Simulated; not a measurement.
**TiTeO: how the settings move a single-point run**

Question: which choices in the input matter for TiTeO? The cell is built on a prototype (Janus 2H monolayer) and needn't be the phase found in nature.

Computed with an electronic-structure code (reference: DFT, PBE, plane waves, PAW, unless a step's input says otherwise).

3 further runs of the same task are left out: 1 for a known fault of the program, 2 that didn't finish.

## 1. The system as given

Symmetry: P3m1, No. 156, trigonal system. The conventional cell has a = 3.260 Å, b = 3.260 Å, c = 30.459 Å, α = 90.00°, β = 90.00°, γ = 120.00°. Around Ti (site symmetry 3m) lie 3 O at 2.02 Å and 3 Te at 2.82 Å. O (site symmetry 3m) is surrounded by 3 Ti at 2.02 Å. Te (site symmetry 3m) is surrounded by 3 Ti at 2.82 Å and 1 O at 2.85 Å.

As a file:

```
Ti O Te
1.0
     3.25985    0.00000    0.00000
    -1.62993    2.82312    0.00000
     0.00000    0.00000   30.45868
Ti O Te
1 1 1
Direct
  0.33333 0.66667 0.31032
  0.66667 0.33333 0.33480
  0.66667 0.33333 0.24132
```

## 2. The reference run

The input, input.yaml:

```yaml
crystal:
  lattice:
    - [3.2598531119, 0.0, 0.0]
    - [-1.6299265559, 2.8231156075, 0.0]
    - [0.0, 0.0, 30.4586784832]
  atoms:
    - { symbol: Ti, position: [0.3333333333, 0.6666666667, 0.3103214041] }
    - { symbol: O, position: [0.6666666667, 0.3333333333, 0.334804728] }
    - { symbol: Te, position: [0.6666666667, 0.3333333333, 0.2413207311] }
  periodic: [true, true, false]
kpoints:
  mp_grid: { grid: [6, 6, 1] }
hamiltonian:
  xc: pbe
scf:
  occupations: { method: fermi_dirac, width: 0.02 }
  n_extra_bands: 4
output:
  forces: true
  stress: true
  eigenvalues: true
```

Command:

```bash
$ dft run input.yaml --threads 4 --pin off --max-ram 4608MiB --backend cpu --events-out ev --progress --plain --runs-dir out
```

From the output:

```text
[...]
Basis set: ecut = 420 eV, 5597 PW (Γ), exchange–correlation on 48×48×432 points (8 copies of the dense FFT grid, shifted against one another)
[...]
k-points: 7 of 36 (time reversal used)
[...]
SCF iter   1: F=—  HF=-10049.170119 eV  |F-HF|=—  |Δ(HF+E_count)|=         —  Δρ=5.42e-3  dr2=8.33e-2  ethr=1.77e-3  ⟨swp⟩=15.3  Hψ=1175  notcnv=0
preconditioner: auto → LDOS  [insulator: Δε(μ)=0.244 eV  Ē_g=8.155 eV  σ=0.020 eV  W_gap=1.00  n_scr=18 (ndim 8)  ℏωp=8.9 eV  f_vac=0.785  D(μ)=0.11/eV (n_scr^D=2)  ε∞_Penn≈2.2  β→1.0]
SCF iter   2: F=—  HF=-10049.169034 eV  |F-HF|=—  |Δ(HF+E_count)|=   1.08e-3  Δρ=4.40e-3  dr2=6.79e-2  ethr=2.45e-4  ⟨swp⟩=4.0  Hψ=388  notcnv=0
[...]
SCF iter   7: F=—  HF=-10049.160458 eV  |F-HF|=—  |Δ(HF+E_count)|=   1.30e-5  Δρ=1.80e-5  dr2=1.33e-6  ethr=3.48e-8  ⟨swp⟩=3.9  Hψ=315  notcnv=0
SCF iter   8: F=-10049.160459 eV  HF=-10049.160459 eV  |F-HF|=1.14e-7  |Δ(HF+E_count)|=   8.25e-7  Δρ=4.45e-6  dr2=5.04e-8  ethr=2.94e-10  ⟨swp⟩=8.4  Hψ=979  notcnv=0
[...]
SCF converged after 8 iterations
Free energy (F): -10049.160459 eV
[...]
E sigma→0 (E₀):  -10049.159864 eV
[...]
Fermi energy:    -4.312468 eV
[...]
  P = ½ c Tr σ = 1.1093 N/m
[...]
```

It took 2.3 s on 4 threads of Arm Neoverse N1, shared host; peak memory 0.52 GiB.

## 3. Variant: ecutwfc 250

Changes to input.yaml since step 2:

```diff
@@ -21 +21,3 @@
   eigenvalues: true
+basis:
+  ecutwfc: 250
```

Command:

```bash
$ dft run input.yaml --threads 4 --pin off --max-ram 4608MiB --backend cpu --events-out ev --progress --plain --runs-dir out
```

Standard output (excerpt; [...] marks lines left out):

```text
Warning: basis.ecutwfc = 250 eV is below the records' recommended 420 eV, and the density's cutoff is lower with it unless basis.ecutrho_ratio is high enough to keep the records' density cutoff: compare with a run at a higher cutoff
Warning: RAYON_NUM_THREADS=4 ignored (pool sized by the plan → 4); use --threads N
scf.n_extra_bands = 4 over 17 filled bands (N_el = 34.0): the run solves 21 bands
[...]
Pseudopotentials: kind: paw
Pseudopotential: Ti, paw, valence charge 12, recommended cutoff 420 eV (normal), Ti.paw
Pseudopotential: O, paw, valence charge 6, recommended cutoff 420 eV (normal), O.paw
Pseudopotential: Te, paw, valence charge 16, recommended cutoff 420 eV (normal), Te.paw
Functional definition: PBE
[...]
Crystal: 3 atoms, lattice volume = 280.309 Å³
Basis set: ecut = 250 eV, 2521 PW (Γ), exchange–correlation on 36×36×320 points (8 copies of the dense FFT grid, shifted against one another)
Bands: 21, of which v1, the nominal top of the filled ones, is band 17 counted from 1 (16 counted from 0)
Symmetry: 6 space group operations
Space group: P3m1 (ITA 156), of the structure as read, at distance tolerance 6.5e-5 Å
k-points: 7 of 36 (time reversal used)
[...]
SCF iter   1: F=—  HF=-10045.569802 eV  |F-HF|=—  |Δ(HF+E_count)|=         —  Δρ=1.79e-2  dr2=5.35e-1  ethr=1.77e-3  ⟨swp⟩=12.1  Hψ=1022  notcnv=0
[...]
SCF iter  10: F=-10045.445964 eV  HF=-10045.445964 eV  |F-HF|=8.87e-8  |Δ(HF+E_count)|=   1.77e-7  Δρ=1.79e-6  dr2=1.29e-8  ethr=2.94e-10  ⟨swp⟩=9.4  Hψ=781  notcnv=0
[...]
SCF converged after 10 iterations
Free energy (F): -10045.445964 eV
[...]
E sigma→0 (E₀):  -10045.445383 eV
Entropy (-TS):   -0.001162 eV (-0.387 meV/atom)
Fermi energy:    -4.410052 eV
[...]
--- Forces (eV/Å), atoms counted from 1 ---
  atom   1  Ti     0.00000000     0.00000000     0.60312089
  atom   2  O     -0.00000000    -0.00000000    -0.38572943
  atom   3  Te    -0.00000000    -0.00000000    -0.21742901
[...]
--- 2D stress c σ (N/m, compression-positive) ---
       -0.632546      -0.000000       0.000000
       -0.000000      -0.632546       0.000000
        0.000000       0.000000       0.000000
  P = ½ c Tr σ = -0.6325 N/m
--- Band table (eV; the first three rows and the last of 7) ---
  k-point 0: bands = ["-62.7288", "-41.8287", "-41.8287", "-41.7395", "-41.7305", "-41.7305", "-38.8165", "-38.8165", "-38.7994", "-24.2250", "-17.8932", "-10.3295", "-9.9312", "-9.9312", "-7.9306", "-4.2400", "-4.2400", "-2.9187", "-1.6315", "-1.6315", "-1.6290"]
[...]
```

Wall time 1.6 s (4 threads of Arm Neoverse N1, shared host); peak memory 0.39 GiB.

Changing the cutoff moves the energy by +1.24 eV/atom, and the largest force goes from 0.11 to 0.60 eV/Å. The lower cutoff gives the higher energy: the smaller basis describes the state less well. The log warns that the cutoff is under what these potentials recommend, so the shift is basis error. Cost: 10 SCF cycles against 8, 1.6 s against 2.3 s.

## 4. Changed: ecutrho_ratio 12

Changes to input.yaml since step 2:

```diff
@@ -17,2 +17,3 @@
   n_extra_bands: 4
+  max_iter: 56
 output:
@@ -21 +22,3 @@
   eigenvalues: true
+basis:
+  ecutrho_ratio: 12
```

Command:

```bash
$ dft run input.yaml --threads 4 --pin off --max-ram 4608MiB --backend cpu --events-out ev --progress --plain --runs-dir out
```

Standard output (excerpt; [...] marks lines left out):

```text
Warning: RAYON_NUM_THREADS=4 ignored (pool sized by the plan → 4); use --threads N
scf.n_extra_bands = 4 over 17 filled bands (N_el = 34.0): the run solves 21 bands
[...]
Pseudopotentials: kind: paw
Pseudopotential: Ti, paw, valence charge 12, recommended cutoff 420 eV (normal), Ti.paw
Pseudopotential: O, paw, valence charge 6, recommended cutoff 420 eV (normal), O.paw
Pseudopotential: Te, paw, valence charge 16, recommended cutoff 420 eV (normal), Te.paw
Functional definition: PBE
[...]
Crystal: 3 atoms, lattice volume = 280.309 Å³
Basis set: ecut = 420 eV, 5597 PW (Γ), exchange–correlation on 80×80×720 points (8 copies of the dense FFT grid, shifted against one another)
Bands: 21, of which v1, the nominal top of the filled ones, is band 17 counted from 1 (16 counted from 0)
Symmetry: 6 space group operations
Space group: P3m1 (ITA 156), of the structure as read, at distance tolerance 6.5e-5 Å
k-points: 7 of 36 (time reversal used)
[...]
SCF iter   1: F=—  HF=-10049.170611 eV  |F-HF|=—  |Δ(HF+E_count)|=         —  Δρ=5.41e-3  dr2=8.31e-2  ethr=1.77e-3  ⟨swp⟩=15.6  Hψ=1221  notcnv=0
[...]
SCF iter   8: F=-10049.160463 eV  HF=-10049.160463 eV  |F-HF|=4.40e-8  |Δ(HF+E_count)|=   7.97e-7  Δρ=5.22e-6  dr2=8.06e-8  ethr=2.94e-10  ⟨swp⟩=7.4  Hψ=1031  notcnv=0
[...]
SCF converged after 8 iterations
Free energy (F): -10049.160463 eV
[...]
E sigma→0 (E₀):  -10049.159868 eV
Entropy (-TS):   -0.001190 eV (-0.397 meV/atom)
Fermi energy:    -4.312505 eV
[...]
--- Forces (eV/Å), atoms counted from 1 ---
  atom   1  Ti     0.00000000     0.00000000    -0.07029614
  atom   2  O     -0.00000000     0.00000000     0.11394645
  atom   3  Te    -0.00000000    -0.00000000    -0.04372338
[...]
--- 2D stress c σ (N/m, compression-positive) ---
        1.109201      -0.000000       0.000000
       -0.000000       1.109201       0.000000
        0.000000       0.000000       0.000000
  P = ½ c Tr σ = 1.1092 N/m
--- Band table (eV; the first three rows and the last of 7) ---
[... band rows left out ...]
[...]
```

Run time: 3.7 s. Hardware: 4 threads of Arm Neoverse N1, shared host; peak memory 0.94 GiB.

Changing the numerical grids leaves the energy as it was (0.0 meV/atom). Cost: 3.7 s against 2.3 s.

## 5. Changing settings: occupations.width 0.05

Changes to input.yaml since step 2:

```diff
@@ -15,3 +15,3 @@
 scf:
-  occupations: { method: fermi_dirac, width: 0.02 }
+  occupations: { method: fermi_dirac, width: 0.05 }
   n_extra_bands: 4
```

Command:

```bash
$ dft run input.yaml --threads 4 --pin off --max-ram 4608MiB --backend cpu --events-out ev --progress --plain --runs-dir out
```

Standard output (excerpt; [...] marks lines left out):

```text
Warning: RAYON_NUM_THREADS=4 ignored (pool sized by the plan → 4); use --threads N
scf.n_extra_bands = 4 over 17 filled bands (N_el = 34.0): the run solves 21 bands
[...]
Pseudopotentials: kind: paw
Pseudopotential: Ti, paw, valence charge 12, recommended cutoff 420 eV (normal), Ti.paw
Pseudopotential: O, paw, valence charge 6, recommended cutoff 420 eV (normal), O.paw
Pseudopotential: Te, paw, valence charge 16, recommended cutoff 420 eV (normal), Te.paw
Functional definition: PBE
[...]
Crystal: 3 atoms, lattice volume = 280.309 Å³
Basis set: ecut = 420 eV, 5597 PW (Γ), exchange–correlation on 48×48×432 points (8 copies of the dense FFT grid, shifted against one another)
Bands: 21, of which v1, the nominal top of the filled ones, is band 17 counted from 1 (16 counted from 0)
Symmetry: 6 space group operations
Space group: P3m1 (ITA 156), of the structure as read, at distance tolerance 6.5e-5 Å
k-points: 7 of 36 (time reversal used)
[...]
SCF iter   1: F=—  HF=-10049.173936 eV  |F-HF|=—  |Δ(HF+E_count)|=         —  Δρ=5.06e-3  dr2=7.28e-2  ethr=1.77e-3  ⟨swp⟩=13.4  Hψ=1099  notcnv=0
[...]
SCF iter   8: F=-10049.167440 eV  HF=-10049.167440 eV  |F-HF|=6.73e-8  |Δ(HF+E_count)|=   9.66e-7  Δρ=4.12e-6  dr2=4.27e-8  ethr=2.94e-10  ⟨swp⟩=8.7  Hψ=990  notcnv=0
[...]
SCF converged after 8 iterations
Free energy (F): -10049.167440 eV
[...]
E sigma→0 (E₀):  -10049.157743 eV
Entropy (-TS):   -0.019393 eV (-6.464 meV/atom)
Fermi energy:    -4.337296 eV
[...]
--- Forces (eV/Å), atoms counted from 1 ---
  atom   1  Ti     0.00000000     0.00000000     0.03294535
  atom   2  O     -0.00000000    -0.00000000     0.11594370
  atom   3  Te    -0.00000000    -0.00000000    -0.14894398
[...]
--- 2D stress c σ (N/m, compression-positive) ---
        0.891547      -0.000000       0.000000
       -0.000000       0.891547       0.000000
        0.000000       0.000000       0.000000
  P = ½ c Tr σ = 0.8915 N/m
--- Band table (eV; the first three rows and the last of 7) ---
[... band rows left out ...]
[...]
```

It took 2.3 s on 4 threads of Arm Neoverse N1, shared host; peak memory 0.52 GiB.

Changing the smearing moves the energy by +0.7 meV/atom (σ→0 values), and the largest force goes from 0.11 to 0.15 eV/Å.

## 6. Variant: exchange pbe, correlation pbe, coeff 0.3, omega 0.3

Changes to input.yaml since step 2:

```diff
@@ -13,3 +13,3 @@
 hamiltonian:
-  xc: pbe
+  xc: { exchange: pbe, correlation: pbe, exx: { coeff: 0.3, omega: 0.3 } }
 scf:
```

Command:

```bash
$ dft run input.yaml --threads 4 --pin off --max-ram 4608MiB --backend cpu --events-out ev --progress --plain --runs-dir out
```

Standard output (excerpt; [...] marks lines left out):

```text
Warning: output.stress: scf.convergence.dr2_threshold = 1e-7 eV (the SCF's general default) is looser than the 3e-10 eV advised for a printed stress (1e-10 eV for each atom of the cell: 3). What an SCF threshold leaves in a stress goes as its square root, and in the free energy as the [...]
Warning: output.stress: scf.exx.energy_threshold = 1e-6 eV is looser than the 3e-8 eV advised for a stress under a hybrid functional (1e-8 eV for each atom of the cell: 3). Every SCF of the exchange loop can meet its threshold on dr2 while the loop round them stops early: no threshold on [...]
Warning: RAYON_NUM_THREADS=4 ignored (pool sized by the plan → 4); use --threads N
scf.n_extra_bands = 4 over 17 filled bands (N_el = 34.0): the run solves 21 bands
[...]
Pseudopotentials: kind: paw
Pseudopotential: Ti, paw, valence charge 12, recommended cutoff 420 eV (normal), Ti.paw
Pseudopotential: O, paw, valence charge 6, recommended cutoff 420 eV (normal), O.paw
Pseudopotential: Te, paw, valence charge 16, recommended cutoff 420 eV (normal), Te.paw
Functional definition: unnamed
[...]
Crystal: 3 atoms, lattice volume = 280.309 Å³
[...]
hybrid outer 3: dexx = +5.540e-8 eV, tail = 4.19e-10 eV, Δε = 1.68e-4 eV (about 1.01e-5 eV left of the loop's levels), ΔF = 3.49e-4 eV/Å (tail 1.95e-4)
hybrid SCF converged: 3 outer / 27 inner (+10 warm-up), last move |dexx| = 5.54e-8 eV, tail = 4.19e-10 eV
Stability not checked: this state was not tested for a lower state beside it, because the functional holds exact exchange (a hybrid, or Hartree-Fock), whose exchange loop this test does not read (fock_operator; see scf.lower_state_search)
Free energy (F): -10053.446380 eV
Frozen-core exchange: fock
[...]
E sigma→0 (E₀):  -10053.446296 eV
Entropy (-TS):   -0.000169 eV (-0.056 meV/atom)
Fermi energy:    -4.414249 eV
[...]
--- Forces (eV/Å), atoms counted from 1 ---
  atom   1  Ti     0.00000000     0.00000000    -0.30257954
  atom   2  O     -0.00000000    -0.00000000    -0.19703771
  atom   3  Te     0.00000000     0.00000000     0.49957942
[...]
--- 2D stress c σ (N/m, compression-positive) ---
       -0.906892      -0.000000      -0.000000
       -0.000000      -0.906892       0.000000
        0.000000       0.000000       0.000000
  P = ½ c Tr σ = -0.9069 N/m
--- Band table (eV; the first three rows and the last of 7) ---
[... band rows left out ...]
[...]
  the weakly bound empty levels are not read free of the cell's end (exact_exchange)
```

Run time: 1.8 min. Hardware: 4 threads of Arm Neoverse N1, shared host; peak memory 3.4 GiB.

Total energies don't compare across a change of functional; the largest force goes from 0.11 to 0.50 eV/Å. Cost: 37 SCF cycles against 8, 1.8 min against 2.3 s.

## 7. Changing settings: exchange pbe, correlation pbe, coeff 0.4, omega 0.2078

Changes to input.yaml since step 2:

```diff
@@ -13,3 +13,6 @@
 hamiltonian:
-  xc: pbe
+  xc:
+    exchange: pbe
+    correlation: pbe
+    exx: { coeff: 0.4, omega: 0.2078 }
 scf:
```

Command:

```bash
$ dft run input.yaml --threads 4 --pin off --max-ram 4608MiB --backend cpu --events-out ev --progress --plain --runs-dir out
```

Standard output (excerpt; [...] marks lines left out):

```text
Warning: output.stress: scf.convergence.dr2_threshold = 1e-7 eV (the SCF's general default) is looser than the 3e-10 eV advised for a printed stress (1e-10 eV for each atom of the cell: 3). What an SCF threshold leaves in a stress goes as its square root, and in the free energy as the [...]
Warning: output.stress: scf.exx.energy_threshold = 1e-6 eV is looser than the 3e-8 eV advised for a stress under a hybrid functional (1e-8 eV for each atom of the cell: 3). Every SCF of the exchange loop can meet its threshold on dr2 while the loop round them stops early: no threshold on [...]
Warning: RAYON_NUM_THREADS=4 ignored (pool sized by the plan → 4); use --threads N
scf.n_extra_bands = 4 over 17 filled bands (N_el = 34.0): the run solves 21 bands
[...]
Pseudopotentials: kind: paw
Pseudopotential: Ti, paw, valence charge 12, recommended cutoff 420 eV (normal), Ti.paw
Pseudopotential: O, paw, valence charge 6, recommended cutoff 420 eV (normal), O.paw
Pseudopotential: Te, paw, valence charge 16, recommended cutoff 420 eV (normal), Te.paw
Functional definition: unnamed
[...]
Crystal: 3 atoms, lattice volume = 280.309 Å³
[...]
hybrid outer 3: dexx = +1.859e-7 eV, tail = 1.91e-9 eV, Δε = 4.94e-4 eV (about 2.63e-5 eV left of the loop's levels), ΔF = 6.32e-4 eV/Å (tail 4.73e-4)
hybrid SCF converged: 3 outer / 27 inner (+10 warm-up), last move |dexx| = 1.86e-7 eV, tail = 1.91e-9 eV
Stability not checked: this state was not tested for a lower state beside it, because the functional holds exact exchange (a hybrid, or Hartree-Fock), whose exchange loop this test does not read (fock_operator; see scf.lower_state_search)
Free energy (F): -10055.016802 eV
Frozen-core exchange: fock
[...]
E sigma→0 (E₀):  -10055.016802 eV
Entropy (-TS):   -0.000000 eV (-0.000 meV/atom)
Fermi energy:    -4.360655 eV
[...]
--- Forces (eV/Å), atoms counted from 1 ---
  atom   1  Ti     0.00000000    -0.00000000    -0.88810837
  atom   2  O     -0.00000000    -0.00000000    -0.17188657
  atom   3  Te     0.00000000     0.00000000     1.05991969
[...]
--- 2D stress c σ (N/m, compression-positive) ---
       -0.694757      -0.000000      -0.000000
       -0.000000      -0.694757       0.000000
        0.000000       0.000000       0.000000
  P = ½ c Tr σ = -0.6948 N/m
--- Band table (eV; the first three rows and the last of 7) ---
[... band rows left out ...]
[...]
  the weakly bound empty levels are not read free of the cell's end (exact_exchange)
```

Run time: 1.9 min. Hardware: 4 threads of Arm Neoverse N1, shared host; peak memory 3.4 GiB.

After a change of functional the difference of the totals has no physical meaning; a gap of 0.51 eV opens on the mesh and the largest force goes from 0.11 to 1.06 eV/Å. Cost: 37 SCF cycles against 8, 1.9 min against 2.3 s.

## 8. All runs together

```csv
run,ending,energy change,gap (eV),force (eV/Å),cycles,time
reference,converged,0,0.00,0.11,8,2.3 s
1: ecutwfc 250,converged,+1.24 eV/atom,0.00,0.60,10,1.6 s
2: ecutrho_ratio 12,converged,0.0 meV/atom,0.00,0.11,8,3.7 s
3: occupations.width 0.05,converged,+0.7 meV/atom (σ→0),0.00,0.15,8,2.3 s
"4: exchange pbe, correlation pbe, coeff 0.3, omega 0.3",converged,not comparable,0.00,0.50,37,1.8 min
"5: exchange pbe, correlation pbe, coeff 0.4, omega 0.2078",converged,not comparable,0.51,1.06,37,1.9 min
```

Residual by cycle in the longest SCF loop of each run; runs are numbered as in the table. The quantity is the density residual dr2, in eV.

```csv
cycle,reference,run 1,run 2,run 3,run 4,run 5
1,0.0833,0.535,0.0831,0.0728,1.76,2.43
2,0.0679,1.44,0.0715,0.0583,44.8,44.7
3,0.00931,0.0222,0.00919,0.00428,0.898,1.13
4,0.00133,0.032,0.00117,7.0e-4,0.0292,0.0416
5,1.1e-4,7.4e-4,8.6e-5,1.0e-4,0.00508,0.0155
6,1.2e-5,5.5e-5,1.3e-5,1.0e-5,0.00537,0.0112
8,5.0e-8,1.2e-6,8.1e-8,4.3e-8,8.0e-4,0.0236
9,-,1.3e-7,-,-,5.2e-5,0.0162
10,-,1.3e-8,-,-,2.8e-4,0.00404
11,-,-,-,-,5.4e-6,0.00117
12,-,-,-,-,-,6.3e-5
13,-,-,-,-,-,1.7e-5
```

**Reading.** Run 1 ran under the cutoff that the potentials recommend, as the log warns, so basis error is mixed into its values, and swamps them where the cutoff is far short. Of the variants the dearest is «exchange pbe, correlation pbe, coeff 0.4, omega 0.2078» (1.9 min), the cheapest «ecutwfc 250» (1.6 s), on a shared host. The reference has no spin polarisation; with Ti present, a magnetic state may lie lower.
